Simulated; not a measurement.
# ZrTi2C3: what a guessed cell relaxes into, part 2 of 4

Where does this trial cell of ZrTi2C3 go when cell and atoms are let free?

DFT PBE, scalar-relativistic, plane waves, PAW. Earlier steps stand in the parts before.

## 3. Rough relaxation on the coarse mesh

input.yaml

```yaml
crystal:
  lattice:
    - [-1.70346402, 1.70346402, 7.22718576]
    - [1.70346402, -1.70346402, 7.22718576]
    - [1.70346402, 1.70346402, -7.22718576]
  atoms:
    - { symbol: Zr, position: [0.5, 0.5, 0.0] }
    - { symbol: Ti, position: [0.83333333, 0.83333333, 0.0] }
    - { symbol: Ti, position: [0.16666667, 0.16666667, 0.0] }
    - { symbol: C, position: [0.0, 0.0, 0.0] }
    - { symbol: C, position: [0.33333333, 0.33333333, 0.0] }
    - { symbol: C, position: [0.66666667, 0.66666667, 0.0] }
basis:
  ecutwfc: 420
kpoints:
  mp_grid: { grid: [8, 8, 8] }
hamiltonian:
  xc: pbe
scf:
  occupations: { method: gaussian, width: 0.1 }
  lower_state_search: "off"
output:
  forces: true
  stress: true
  eigenvalues: true
relax:
  adjacent_minimum: "off"
  f_tol: 0.04
  max_steps: 70
  cell: { stress_tol: 0.4 }
```

Launch:

```
$ dft run input.yaml --threads 1 --pin off --max-ram 2560MiB --backend cpu --events-out ev --progress --plain --runs-dir out
```

The program printed:

```text
Warning: RAYON_NUM_THREADS=1 ignored (pool sized by the plan → 1); use --threads N
basis.fft_grid_basis auto: the FFT boxes are laid along the combinations [[1, 0, 1], [0, 1, 1], [0, 0, 1]] of the cell's own vectors, 3.407, 3.407 and 7.618 Å long. The dense box has 24×24×54 points. Along the cell's own vectors, as sized, it would have 54×54×54, 5.06 times as many. Of the 16 symmetry operations that the crystal satisfies within crystal.symmetry.tolerance (time reversal apart; of a slab, those that keep its plane) the dense box along the cell's own vectors carries 16, and the one as laid loses 12 of those. basis.fft_grid_basis: typed keeps the cell's own vectors: state it where this run's energies or levels are differenced outside the engine with another run's, or held beside a run that keeps those vectors.
Engine: dft, aarch64-unknown-linux-gnu
Pseudopotentials: kind: paw
Pseudopotential: Zr, paw, valence charge 12, recommended cutoff 420 eV (normal), Zr.paw
Pseudopotential: Ti, paw, valence charge 12, recommended cutoff 420 eV (normal), Ti.paw
Pseudopotential: C, paw, valence charge 4, recommended cutoff 420 eV (normal), C.paw
Functional definition: PBE
  parameter kappa = 0.804
  parameter beta = 0.06672455060314922
  exchange = pbe_x(kappa = kappa, mu = beta*pi^2/3)
  correlation = pbe_c(beta = beta)
Crystal: 6 atoms, lattice volume = 83.887 Å³
Basis set: ecut = 420 eV, 1649 PW (Γ), FFT grids on a1+a3, a2+a3, a3, exchange–correlation on 48×48×108 points (8 copies of the dense FFT grid, shifted against one another)
Bands: 30, of which v1, the nominal top of the filled ones, is band 24 counted from 1 (23 counted from 0)
Symmetry: 16 space group operations
Space group: I4/mmm (ITA 139), of the structure as read, at distance tolerance 4.4e-5 Å
k-points: 59 of 512
Non-local potential: Zr, projectors of the file, l = 0: 3, l = 1: 2, l = 2: 2, l = 3: 2
Non-local potential: Ti, projectors of the file, l = 0: 3, l = 1: 2, l = 2: 3, l = 3: 1
Non-local potential: C, projectors of the file, l = 0: 2, l = 1: 2, l = 2: 1
PAW form: soft (Blöchl's): semilocal exchange-correlation on the pseudo side does not see the compensation charge
PAW one-centre angular grid: Zr, 590 points (default); XC on 64 Gauss nodes
PAW one-centre angular grid: Ti, 590 points (default); XC on 64 Gauss nodes
PAW one-centre angular grid: C, 110 points (default); XC on 64 Gauss nodes
Initial density: superposition of atomic densities (neutral atoms: chi_scale 0, normalization atom), corrected by the library's trained network
Initial wavefunctions: pseudopotential atomic-orbital guess
Functional: x = pbe(κ = 0.804, μ = 0.2195149727645171), c = pbe(β = 0.06672455060314922)
SCF iter   1: F=—  HF=-9938.460119 eV  |F-HF|=—  |Δ(HF+E_count)|=         —  Δρ=4.05e-3  dr2=3.90e-2  ethr=1.77e-3  ⟨swp⟩=4.0  Hψ=6766  notcnv=0
preconditioner: auto → Kerker (q_TF=auto, 2.486 Å⁻¹)  [metal: Δε(μ)=0.071 eV  Ē_g=5.515 eV  σ=0.100 eV  W_gap=0.38  n_scr=20 (ndim 8)  ℏωp=19.9 eV  f_vac=0.000  D(μ)=0.95/eV (n_scr^D=2)]
SCF iter   2: F=—  HF=-9938.456652 eV  |F-HF|=—  |Δ(HF+E_count)|=   3.47e-3  Δρ=2.14e-3  dr2=1.21e-2  ethr=8.12e-5  ⟨swp⟩=1.1  Hψ=2246  notcnv=0
SCF iter   3: F=—  HF=-9938.455380 eV  |F-HF|=—  |Δ(HF+E_count)|=   1.27e-3  Δρ=4.64e-4  dr2=7.78e-4  ethr=2.51e-5  ⟨swp⟩=2.0  Hψ=2088  notcnv=0
SCF iter   4: F=—  HF=-9938.455278 eV  |F-HF|=—  |Δ(HF+E_count)|=   1.02e-4  Δρ=1.59e-4  dr2=6.65e-5  ethr=1.62e-6  ⟨swp⟩=2.0  Hψ=2117  notcnv=0
SCF iter   5: F=—  HF=-9938.455164 eV  |F-HF|=—  |Δ(HF+E_count)|=   1.14e-4  Δρ=5.40e-5  dr2=5.07e-6  ethr=1.39e-7  ⟨swp⟩=2.0  Hψ=2376  notcnv=0
SCF iter   6: F=—  HF=-9938.455163 eV  |F-HF|=—  |Δ(HF+E_count)|=   6.05e-7  Δρ=1.78e-5  dr2=4.25e-7  ethr=1.06e-8  ⟨swp⟩=2.0  Hψ=2632  notcnv=0
SCF iter   7: F=-9938.455163 eV  HF=-9938.455163 eV  |F-HF|=4.82e-9  |Δ(HF+E_count)|=   2.08e-8  Δρ=4.79e-6  dr2=2.26e-8  ethr=2.08e-10  ⟨swp⟩=6.7  Hψ=6349  notcnv=0
SCF 1 converged in 7 iterations: F = -9938.455163 eV  dr2 = 2.26e-8
relax step   1: F+E_penalty+E_count = -9938.45516306 eV  Δ(F+E_penalty+E_count) = +0.000e0 eV  max|allowed force component| = 5.070e-1 eV/Å  Δτ_max = 0.0000 Å  P = -32.525 GPa  Ω = 83.887 Å³  (7 SCF iters, dr2 threshold 1.00e-7 eV, accepted)
Crystal: 6 atoms, lattice volume = 72.455 Å³
Basis set: ecut = 420 eV, 1403 PW (Γ), FFT grids on a1+a3, a2+a3, a3, exchange–correlation on 48×48×108 points (8 copies of the dense FFT grid, shifted against one another)
Initial density: handed on by an earlier stage of this run
Initial wavefunctions: those handed on with the density
iter 1 solved again at ethr=2.29e-3 eV; its pass at ethr=3.10e-3 eV (dr2=1.10e0 eV) is discarded
SCF iter   1: F=—  HF=-9940.450796 eV  |F-HF|=—  |Δ(HF+E_count)|=         —  Δρ=3.11e-2  dr2=1.11e0  ethr=2.29e-3  ⟨swp⟩=1.0  Hψ=9802  notcnv=0
preconditioner: auto → Kerker (q_TF=auto, 2.547 Å⁻¹)  [metal: Δε(μ)=0.098 eV  Ē_g=6.477 eV  σ=0.100 eV  W_gap=0.45  n_scr=20 (ndim 8)  ℏωp=21.4 eV  f_vac=0.000  D(μ)=0.74/eV (n_scr^D=2)]
SCF iter   2: F=—  HF=-9940.299190 eV  |F-HF|=—  |Δ(HF+E_count)|=   1.52e-1  Δρ=9.49e-3  dr2=1.36e-1  ethr=2.29e-3  ⟨swp⟩=2.0  Hψ=2398  notcnv=0
SCF iter   3: F=—  HF=-9940.279530 eV  |F-HF|=—  |Δ(HF+E_count)|=   1.97e-2  Δρ=1.98e-3  dr2=6.58e-3  ethr=2.82e-4  ⟨swp⟩=2.1  Hψ=2485  notcnv=0  defer=4
SCF iter   4: F=—  HF=-9940.278952 eV  |F-HF|=—  |Δ(HF+E_count)|=   5.77e-4  Δρ=4.69e-4  dr2=3.98e-4  ethr=1.37e-5  ⟨swp⟩=2.3  Hψ=2850  notcnv=0  defer=20
SCF iter   5: F=—  HF=-9940.278885 eV  |F-HF|=—  |Δ(HF+E_count)|=   6.74e-5  Δρ=1.50e-4  dr2=4.47e-5  ethr=8.30e-7  ⟨swp⟩=2.0  Hψ=2344  notcnv=0  defer=22
SCF iter   6: F=—  HF=-9940.278877 eV  |F-HF|=—  |Δ(HF+E_count)|=   7.91e-6  Δρ=5.74e-5  dr2=4.53e-6  ethr=9.32e-8  ⟨swp⟩=2.1  Hψ=2434  notcnv=0  defer=22
SCF iter   7: F=-9940.278876 eV  HF=-9940.278876 eV  |F-HF|=1.94e-7  |Δ(HF+E_count)|=   4.14e-7  Δρ=1.49e-5  dr2=3.03e-7  ethr=1.25e-9  ⟨swp⟩=6.2  Hψ=7253  notcnv=0
SCF 2 converged in 7 iterations: F = -9940.278876 eV  dr2 = 3.03e-7
relax step   2: F+E_penalty+E_count = -9940.27887627 eV  Δ(F+E_penalty+E_count) = -1.824e0 eV  max|allowed force component| = 6.148e-1 eV/Å  Δτ_max = 0.0243 Å  P = -14.460 GPa  Ω = 72.455 Å³  energy of the carried Pulay correction = +1.379e-2 eV  (7 SCF iters, dr2 threshold 6.00e-7 eV, accepted)
Crystal: 6 atoms, lattice volume = 64.907 Å³
Basis set: ecut = 420 eV, 1275 PW (Γ), FFT grids on a1+a3, a2+a3, a3, exchange–correlation on 48×48×108 points (8 copies of the dense FFT grid, shifted against one another)
iter 1 solved again at ethr=1.10e-3 eV; its pass at ethr=3.10e-3 eV (dr2=5.26e-1 eV) is discarded
SCF iter   1: F=—  HF=-9940.627642 eV  |F-HF|=—  |Δ(HF+E_count)|=         —  Δρ=2.58e-2  dr2=5.48e-1  ethr=1.10e-3  ⟨swp⟩=1.0  Hψ=9693  notcnv=0
preconditioner: auto → Kerker (q_TF=auto, 2.594 Å⁻¹)  [metal: Δε(μ)=0.019 eV  Ē_g=6.934 eV  σ=0.100 eV  W_gap=0.11  n_scr=20 (ndim 8)  ℏωp=22.6 eV  f_vac=0.000  D(μ)=0.46/eV (n_scr^D=2)]
SCF iter   2: F=—  HF=-9940.532922 eV  |F-HF|=—  |Δ(HF+E_count)|=   9.47e-2  Δρ=9.83e-3  dr2=8.41e-2  ethr=1.10e-3  ⟨swp⟩=2.0  Hψ=2466  notcnv=0
SCF iter   3: F=—  HF=-9940.512840 eV  |F-HF|=—  |Δ(HF+E_count)|=   2.01e-2  Δρ=2.02e-3  dr2=4.51e-3  ethr=1.75e-4  ⟨swp⟩=2.0  Hψ=2712  notcnv=0
SCF iter   4: F=—  HF=-9940.511726 eV  |F-HF|=—  |Δ(HF+E_count)|=   1.11e-3  Δρ=4.56e-4  dr2=2.18e-4  ethr=9.40e-6  ⟨swp⟩=2.0  Hψ=2416  notcnv=0
SCF iter   5: F=—  HF=-9940.511687 eV  |F-HF|=—  |Δ(HF+E_count)|=   3.94e-5  Δρ=1.20e-4  dr2=1.68e-5  ethr=4.54e-7  ⟨swp⟩=2.0  Hψ=2299  notcnv=0
SCF iter   6: F=—  HF=-9940.511684 eV  |F-HF|=—  |Δ(HF+E_count)|=   2.67e-6  Δρ=3.15e-5  dr2=1.39e-6  ethr=3.51e-8  ⟨swp⟩=2.0  Hψ=2444  notcnv=0
SCF iter   7: F=-9940.511684 eV  HF=-9940.511684 eV  |F-HF|=1.64e-7  |Δ(HF+E_count)|=   1.20e-7  Δρ=1.12e-5  dr2=1.99e-7  ethr=1.25e-9  ⟨swp⟩=5.3  Hψ=6622  notcnv=0
the search or the solves at the SCF's close seem to have found levels that the self-consistency loop had missed (the run counts 2). By its estimate they hold under 1e-12 electrons; where the run keeps them, the occupations were computed again with them
SCF 3 converged in 7 iterations: F = -9940.511684 eV  dr2 = 1.99e-7
relax step   3: F+E_penalty+E_count = -9940.51168394 eV  Δ(F+E_penalty+E_count) = -2.328e-1 eV  max|allowed force component| = 2.135e-1 eV/Å  Δτ_max = 0.0594 Å  P = +9.904 GPa  Ω = 64.907 Å³  energy of the carried Pulay correction = +2.406e-2 eV  (7 SCF iters, dr2 threshold 6.00e-7 eV, accepted)
Crystal: 6 atoms, lattice volume = 67.730 Å³
Basis set: ecut = 420 eV, 1331 PW (Γ), FFT grids on a1+a3, a2+a3, a3, exchange–correlation on 48×48×108 points (8 copies of the dense FFT grid, shifted against one another)
iter 1 solved again at ethr=1.96e-4 eV; its pass at ethr=3.10e-3 eV (dr2=9.39e-2 eV) is discarded
SCF iter   1: F=—  HF=-9940.601863 eV  |F-HF|=—  |Δ(HF+E_count)|=         —  Δρ=1.04e-2  dr2=9.69e-2  ethr=1.96e-4  ⟨swp⟩=1.0  Hψ=9795  notcnv=0
preconditioner: auto → Kerker (q_TF=auto, 2.576 Å⁻¹)  [metal: Δε(μ)=0.025 eV  Ē_g=6.489 eV  σ=0.100 eV  W_gap=0.14  n_scr=20 (ndim 8)  ℏωp=22.1 eV  f_vac=0.000  D(μ)=0.65/eV (n_scr^D=2)]
SCF iter   2: F=—  HF=-9940.586146 eV  |F-HF|=—  |Δ(HF+E_count)|=   1.57e-2  Δρ=3.80e-3  dr2=1.34e-2  ethr=1.96e-4  ⟨swp⟩=2.0  Hψ=2063  notcnv=0
SCF iter   3: F=—  HF=-9940.583109 eV  |F-HF|=—  |Δ(HF+E_count)|=   3.04e-3  Δρ=7.73e-4  dr2=6.11e-4  ethr=2.80e-5  ⟨swp⟩=2.0  Hψ=2332  notcnv=0
SCF iter   4: F=—  HF=-9940.582956 eV  |F-HF|=—  |Δ(HF+E_count)|=   1.52e-4  Δρ=1.87e-4  dr2=3.65e-5  ethr=1.27e-6  ⟨swp⟩=2.0  Hψ=2361  notcnv=0
SCF iter   5: F=—  HF=-9940.582943 eV  |F-HF|=—  |Δ(HF+E_count)|=   1.33e-5  Δρ=4.85e-5  dr2=2.42e-6  ethr=7.60e-8  ⟨swp⟩=2.0  Hψ=2290  notcnv=0
SCF iter   6: F=-9940.582942 eV  HF=-9940.582943 eV  |F-HF|=1.03e-7  |Δ(HF+E_count)|=   3.01e-7  Δρ=1.16e-5  dr2=1.68e-7  ethr=1.25e-9  ⟨swp⟩=5.6  Hψ=7094  notcnv=0
SCF 4 converged in 6 iterations: F = -9940.582942 eV  dr2 = 1.68e-7
relax step   4: F+E_penalty+E_count = -9940.58294246 eV  Δ(F+E_penalty+E_count) = -7.126e-2 eV  max|allowed force component| = 1.718e-1 eV/Å  Δτ_max = 0.0155 Å  P = -0.995 GPa  Ω = 67.730 Å³  energy of the carried Pulay correction = +2.010e-2 eV  (6 SCF iters, dr2 threshold 6.00e-7 eV, accepted)
Crystal: 6 atoms, lattice volume = 67.470 Å³
iter 1 solved again at ethr=1.84e-5 eV; its pass at ethr=3.10e-3 eV (dr2=8.83e-3 eV) is discarded
SCF iter   1: F=—  HF=-9940.588738 eV  |F-HF|=—  |Δ(HF+E_count)|=         —  Δρ=2.55e-3  dr2=8.28e-3  ethr=1.84e-5  ⟨swp⟩=1.2  Hψ=7723  notcnv=0
preconditioner: auto → Kerker (q_TF=auto, 2.578 Å⁻¹)  [metal: Δε(μ)=0.010 eV  Ē_g=6.579 eV  σ=0.100 eV  W_gap=0.06  n_scr=20 (ndim 8)  ℏωp=22.1 eV  f_vac=0.000  D(μ)=0.54/eV (n_scr^D=2)]
SCF iter   2: F=—  HF=-9940.587514 eV  |F-HF|=—  |Δ(HF+E_count)|=   1.22e-3  Δρ=1.33e-3  dr2=3.09e-3  ethr=1.73e-5  ⟨swp⟩=1.0  Hψ=1778  notcnv=0
SCF iter   3: F=—  HF=-9940.586860 eV  |F-HF|=—  |Δ(HF+E_count)|=   6.54e-4  Δρ=2.25e-4  dr2=1.51e-4  ethr=6.44e-6  ⟨swp⟩=2.0  Hψ=2284  notcnv=0
SCF iter   4: F=—  HF=-9940.586816 eV  |F-HF|=—  |Δ(HF+E_count)|=   4.38e-5  Δρ=7.06e-5  dr2=1.03e-5  ethr=3.16e-7  ⟨swp⟩=2.0  Hψ=2275  notcnv=0
iter 5 did not close the SCF: its close was put off for the readings that it lacked (scf_convergence_deferred on its scf_iter line)
SCF iter   5: F=-9940.586814 eV  HF=-9940.586814 eV  |F-HF|=1.92e-7  |Δ(HF+E_count)|=   1.86e-6  Δρ=2.23e-5  dr2=3.98e-7  ethr=2.14e-8  ⟨swp⟩=2.0  Hψ=2290  notcnv=0
SCF iter   6: F=-9940.586814 eV  HF=-9940.586814 eV  |F-HF|=3.42e-8  |Δ(HF+E_count)|=   4.84e-8  Δρ=7.41e-6  dr2=4.95e-8  ethr=8.28e-10  ⟨swp⟩=2.6  Hψ=6563  notcnv=0
the search or the solves at the SCF's close seem to have found levels that the self-consistency loop had missed (the run counts 1). By its estimate they hold under 1e-12 electrons; where the run keeps them, the occupations were computed again with them
SCF 5 converged in 6 iterations: F = -9940.586814 eV  dr2 = 4.95e-8
relax step   5: F+E_penalty+E_count = -9940.58681416 eV  Δ(F+E_penalty+E_count) = -3.872e-3 eV  max|allowed force component| = 3.011e-2 eV/Å  Δτ_max = 0.0117 Å  P = +0.037 GPa  Ω = 67.470 Å³  energy of the carried Pulay correction = +2.046e-2 eV  (6 SCF iters, dr2 threshold 6.00e-7 eV, accepted)
Basis set: ecut = 420 eV, 1331 PW (Γ), FFT grids on a1+a3, a2+a3, a3, exchange–correlation on 48×48×96 points (8 copies of the dense FFT grid, shifted against one another)
Initial wavefunctions: pseudopotential atomic-orbital guess (no wavefunctions were taken with the density)
iter 1 solved again at ethr=6.38e-8 eV; its pass at ethr=3.10e-3 eV (dr2=3.06e-5 eV) is discarded
SCF iter   1: F=—  HF=-9940.577471 eV  |F-HF|=—  |Δ(HF+E_count)|=         —  Δρ=4.78e-4  dr2=2.42e-5  ethr=6.38e-8  ⟨swp⟩=3.2  Hψ=11361  notcnv=0
preconditioner: auto → Kerker (q_TF=auto, 2.578 Å⁻¹)  [metal: Δε(μ)=0.014 eV  Ē_g=6.579 eV  σ=0.100 eV  W_gap=0.08  n_scr=20 (ndim 8)  ℏωp=22.1 eV  f_vac=0.000  D(μ)=0.56/eV (n_scr^D=2)]
SCF iter   2: F=—  HF=-9940.577514 eV  |F-HF|=—  |Δ(HF+E_count)|=   4.27e-5  Δρ=2.50e-4  dr2=5.09e-6  ethr=5.05e-8  ⟨swp⟩=2.2  Hψ=2424  notcnv=0
SCF iter   3: F=—  HF=-9940.577528 eV  |F-HF|=—  |Δ(HF+E_count)|=   1.40e-5  Δρ=3.49e-5  dr2=1.21e-7  ethr=1.06e-8  ⟨swp⟩=2.0  Hψ=2477  notcnv=0
SCF iter   4: F=—  HF=-9940.577529 eV  |F-HF|=—  |Δ(HF+E_count)|=   1.71e-6  Δρ=2.31e-6  dr2=3.75e-9  ethr=2.51e-10  ⟨swp⟩=2.1  Hψ=2832  notcnv=0
iter 5 did not close the SCF: its close was put off for the readings that it lacked (scf_convergence_deferred on its scf_iter line)
SCF iter   5: F=-9940.577529 eV  HF=-9940.577529 eV  |F-HF|=8.59e-10  |Δ(HF+E_count)|=  7.09e-10  Δρ=6.95e-7  dr2=1.01e-9  ethr=7.81e-12  ⟨swp⟩=2.6  Hψ=2916  notcnv=0
SCF iter   6: F=-9940.577529 eV  HF=-9940.577529 eV  |F-HF|=3.46e-11  |Δ(HF+E_count)|=  1.09e-10  Δρ=1.74e-7  dr2=3.90e-11  ethr=2.11e-12  ⟨swp⟩=2.0  Hψ=5271  notcnv=0
SCF 6 converged in 6 iterations: F = -9940.577529 eV  dr2 = 3.90e-11
relax step   6: F+E_penalty+E_count = -9940.57752929 eV  Δ(F+E_penalty+E_count) = +9.285e-3 eV  max|allowed force component| = 3.054e-2 eV/Å  Δτ_max = 0.0000 Å  P = -0.136 GPa  Ω = 67.470 Å³  stress off target by 2.41e-1 GPa  SCF on the basis re-selected at this cell (its energy is not comparable with the rows above)  (6 SCF iters)
basis re-selected at this cell: Δ(F+E_penalty+E_count) = +9.285e-3 eV, ΔP = -0.173 GPa vs the last step (what re-selecting the basis moved, of the pressure what is left beyond the Pulay correction that the steps carried, after the strain that the cell walked since its last selection, with what the two solves' SCF thresholds leave and, on support functions, any second-order correction that the steps lacked; it is no measure of the basis error at this ecutwfc). The dense FFT grid was sized anew with the basis: this SCF ran on 24×24×48 points, the steps before it on 24×24×54, so part of this shift can come from that change (see relax.cell in the input reference). This SCF's stress stands 2.41e-1 GPa from its target on what of the cell is left free (relax.cell.stress_tol is 4.00e-1 GPa) and its largest allowed force component is 3.05e-2 eV/Å (relax.f_tol is 4.00e-2 eV/Å): within both
SCF converged after 6 iterations
Free energy (F): -9940.577529 eV
Harris-Foulkes:  -9940.577529 eV  (|F-HF|=3.46e-11)
Internal energy: -9940.574708 eV  (E = F + TS)
E sigma→0 (E₀):  -9940.576119 eV
Entropy (-TS):   -0.002822 eV (-0.470 meV/atom)
Fermi energy:    14.524850 eV
--- Per-component energies (eV) ---
  E_band       = -281.035179
  E_kinetic    = 1146.013628
  E_local      = -2207.699383  (includes V_loc(G=0)·N_el)
  E_nonlocal   = 168.679322
  E_hartree    = 833.828360
  E_xc         = -505.855834
  E_vxc        = -620.392782  (∫ρ·V_xc dr)
  E_paw        = -5342.152302  (= ΣΔE_a)
  E_vpaw       = -435.293049  (= ΣTr[D̂ρ^β])
  E_aug_tail   = 0.000254  (compensation charges beyond the density's cutoff)
  E_ewald      = -4033.388753
  E_smearing   = -0.002822  (= −TS)
  E_closure    = 0.000000  (closes the sum)
  Σ components = -9940.577529   (vs F -9940.577529, Δ=0.00e0)
--- Forces (eV/Å), atoms counted from 1 ---
  atom   1  Zr    -0.00000000     0.00000000     0.00000000
  atom   2  Ti     0.00000000    -0.00000000     0.03053555
  atom   3  Ti    -0.00000000    -0.00000000    -0.03053555
  atom   4  C      0.00000000     0.00000000     0.00000000
  atom   5  C      0.00000000    -0.00000000    -0.02087414
  atom   6  C      0.00000000     0.00000000     0.02087414
  max |Σ_I F_I| component: 1.04e-17 eV/Å
--- Stress (GPa, compression-positive) ---
       -0.241076      -0.000000      -0.000000
       -0.000000      -0.241076       0.000000
        0.000000       0.000000       0.074825
  P = ⅓ Tr σ = -0.1358 GPa (-1.358 kbar)
--- Band table (eV; the first three rows and the last of 59) ---
  k-point 0: bands = ["-42.2170", "-42.1742", "-33.1335", "-18.5362", "-18.4287", "-18.4287", "-18.3550", "-18.3470", "-18.3470", "-11.3928", "-11.0299", "-11.0299", "2.6046", "4.1681", "4.6608", "10.8269", "11.0227", "13.2922", "13.4700", "13.9207", "13.9207", "14.3066", "14.3066", "15.3398", "15.3490", "15.3490", "15.8273", "15.8509", "15.8509", "16.1159"]
  k-point 1: bands = ["-42.2094", "-42.1729", "-33.1157", "-18.5344", "-18.4623", "-18.4537", "-18.3703", "-18.3655", "-18.3377", "-11.3694", "-11.1374", "-11.1171", "3.0376", "4.5983", "4.9395", "10.7148", "10.7427", "12.3245", "12.5624", "12.8154", "12.9025", "13.1660", "14.5112", "14.5253", "14.7856", "15.5126", "15.6386", "16.4304", "16.8926", "17.1390"]
  k-point 2: bands = ["-42.1913", "-42.1699", "-33.0725", "-18.5438", "-18.5137", "-18.4970", "-18.4102", "-18.4088", "-18.3397", "-11.3608", "-11.3229", "-11.3158", "3.9525", "5.2211", "5.3979", "10.1908", "10.4406", "11.1536", "11.4909", "11.9593", "12.1173", "12.2844", "13.9522", "14.1426", "14.1903", "16.6772", "16.8281", "16.9809", "17.3986", "17.4704"]
  k-point 58: bands = ["-42.2169", "-42.1743", "-33.1335", "-18.5382", "-18.4292", "-18.4292", "-18.3525", "-18.3465", "-18.3465", "-11.3954", "-11.0299", "-11.0299", "3.3034", "3.4148", "4.4493", "11.7102", "12.2543", "12.3920", "12.8758", "14.0047", "14.0047", "14.3063", "14.3063", "14.5067", "14.6350", "14.6350", "14.6646", "16.1664", "16.6583", "17.2300"]
--- Relaxed structure (5 steps of the walk, 5 accepted, 1 SCFs on fresh bases) ---
  F+E_penalty+E_count = -9940.57752929 eV   max|allowed force component| = 3.054e-2 eV/Å   (the final SCF, on the basis selected at the relaxed cell)
  cell:  # Å, volume = 67.4701 Å³
    - [-1.5886337773561372, 1.5886337773561372, 6.68349736580822]
    - [1.5886337773561372, -1.5886337773561372, 6.68349736580822]
    - [1.5886337773561372, 1.5886337773561372, -6.68349736580822]
  atoms:
    - { symbol: Zr, position: [0.5, 0.5, 2.6150321928416612e-34] }
    - { symbol: Ti, position: [0.82940982409665, 0.82940982409665, 1.0222863012622496e-33] }
    - { symbol: Ti, position: [0.17059017590334988, 0.17059017590334988, 9.457634028338958e-34] }
    - { symbol: C, position: [1.8002064014784728e-19, 1.8002064014784748e-19, 2.280330091995296e-34] }
    - { symbol: C, position: [0.32798576280494485, 0.32798576280494485, -1.162162474454363e-33] }
    - { symbol: C, position: [0.6720142371950552, 0.6720142371950552, -9.514167517698002e-34] }
```

Run time: 52 s. Hardware: 1 thread of Arm Neoverse V2, shared host; peak memory 0.44 GiB.

The steps of the relaxation:

```
step  E - E(step 1) (eV/cell)  largest force component (eV/Å)  pressure (GPa)  volume (Å³)
   1                   0.0000                          0.5070          -32.52        83.89
   2                  -1.8237                          0.6148          -14.46        72.45
   3                  -2.0565                          0.2135            9.90        64.91
   4                  -2.1278                          0.1718           -1.00        67.73
   5                  -2.1317                          0.0301            0.04        67.47
   6                  -2.1224                          0.0305           -0.14        67.47
```

Step 1 is the start. Step 6 repeats the geometry before it on a plane-wave basis chosen anew for that cell, so its energy need not be comparable with the rows above.

Lengths and angles in the start's conventional setting:

|  | before | after | change |
| --- | --- | --- | --- |
| a (Å) | 3.407 | 3.177 | -6.7 % |
| b (Å) | 3.407 | 3.177 | -6.7 % |
| c (Å) | 14.454 | 13.367 | -7.5 % |
| volume (Å³/atom) | 13.98 | 11.25 | -19.6 % |
| shortest distance (Å) | 2.409 | 2.104 | -12.7 % |
| space group (0.01 Å) | I4/mmm | I4/mmm | same |

Forces and stress were held to the start's 16 operations: a distortion of lower symmetry was not tested.

(Continued in part 3 of 4.)
